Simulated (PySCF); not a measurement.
# C3H9ClSn: the cost of one run

The runs use PySCF 2.14.0; levels as typed in each script, gas phase, geometry from GFN2-xTB.

### 1 The starting structure

14 atoms, charge 0, spin multiplicity 1.

Bond lengths: C1–Sn2 2.205 Å, C1–H6 1.084 Å, C1–H7 1.084 Å, C1–H8 1.090 Å, Sn2–C3 2.205 Å, Sn2–C4 2.204 Å, Sn2–Cl5 2.334 Å, C3–H9 1.084 Å, C3–H10 1.081 Å, C3–H11 1.084 Å, C4–H12 1.084 Å, C4–H13 1.081 Å, C4–H14 1.084 Å. Angles: Sn2–C1–H6 110.2°, Sn2–C1–H7 109.6°, Sn2–C1–H8 109.3°, H6–C1–H7 109.4°, H6–C1–H8 109.8°, H7–C1–H8 108.6°, C1–Sn2–C3 113.6°, C1–Sn2–C4 113.4°, C1–Sn2–Cl5 105.1°, C3–Sn2–C4 113.4°, C3–Sn2–Cl5 105.0°, C4–Sn2–Cl5 105.2°, Sn2–C3–H9 110.2°, Sn2–C3–H10 109.6°, Sn2–C3–H11 109.6°, H9–C3–H10 108.8°, H9–C3–H11 109.4°, H10–C3–H11 109.3° and more.

Geometry (Å):

```xyz
14
charge 0, multiplicity 1
C     0.81969    1.65066    1.34573
Sn    0.24841   -0.00028    0.00093
C     0.81220   -1.99207    0.76136
C     0.83555    0.33619   -2.09700
Cl   -2.08526    0.00356   -0.00865
H     1.89880    1.72258    1.41172
H     0.42009    2.58330    0.96508
H     0.40087    1.47064    2.33622
H     1.89097   -2.08535    0.80085
H     0.41342   -2.12607    1.75759
H     0.40910   -2.75724    0.10834
H     1.91537    0.35189   -2.18501
H     0.43965    1.28286   -2.43783
H     0.43607   -0.45774   -2.71706
```

### 2 Density, bond paths and surface potential (B3LYP/def2-svpd)

input.py reads:

```python
import numpy as np
from pyscf import gto, scf, dft
from pyscf.scf import atom_ks, atom_hf
from scipy.linalg import block_diag

def solve(mol, dm0=None, hcore=None):
    mf = (dft.UKS if mol.spin else dft.RKS)(mol, xc='b3lyp')
    mf.grids.level = 3
    mf = mf.density_fit(auxbasis='def2-universal-jkfit')
    mf.conv_tol, mf.max_cycle = 1e-8, 80
    if hcore is not None:
        mf.get_hcore = lambda *args: hcore
    mf.kernel(dm0)
    if not mf.converged:
        mf = mf.newton().run(mf.mo_coeff, mf.mo_occ, max_cycle=30)
    assert mf.converged, 'SCF not converged'
    return mf

mol = gto.M(atom='''
C      0.81969     1.65066     1.34573
Sn     0.24841    -0.00028     0.00093
C      0.81220    -1.99207     0.76136
C      0.83555     0.33619    -2.09700
Cl    -2.08526     0.00356    -0.00865
H      1.89880     1.72258     1.41172
H      0.42009     2.58330     0.96508
H      0.40087     1.47064     2.33622
H      1.89097    -2.08535     0.80085
H      0.41342    -2.12607     1.75759
H      0.40910    -2.75724     0.10834
H      1.91537     0.35189    -2.18501
H      0.43965     1.28286    -2.43783
H      0.43607    -0.45774    -2.71706
''', basis='def2-svpd', ecp={'Sn': 'def2-svpd'}, charge=0, spin=0, verbose=4)
mf = solve(mol)
mf.analyze()
# spherically averaged free atoms, for the promolecule
atom_ks.AtomSphAverageRKS.init_guess_by_vsap = lambda self, mol=None: self.init_guess_by_minao(mol)  # core potentials
atm = atom_ks.get_atm_nrks(mol, xc='b3lyp')
pro = block_diag(*[(atm[a[0]][2] * atm[a[0]][3]) @ atm[a[0]][2].T for a in mol._atom])
np.savez('result.npz', e=mf.e_tot, c=mf.mo_coeff, occ=mf.mo_occ, eps=mf.mo_energy, pro=pro, dip=mf.dip_moment(verbose=0), s2=mf.spin_square()[0])
```

Started as:

```sh
> OMP_NUM_THREADS=1 python input.py
```

What time and memory should one allow on 1 thread of Intel Xeon 6975P-C (Granite Rapids), shared host?

About 22 s, with a peak of 0.76 GiB.
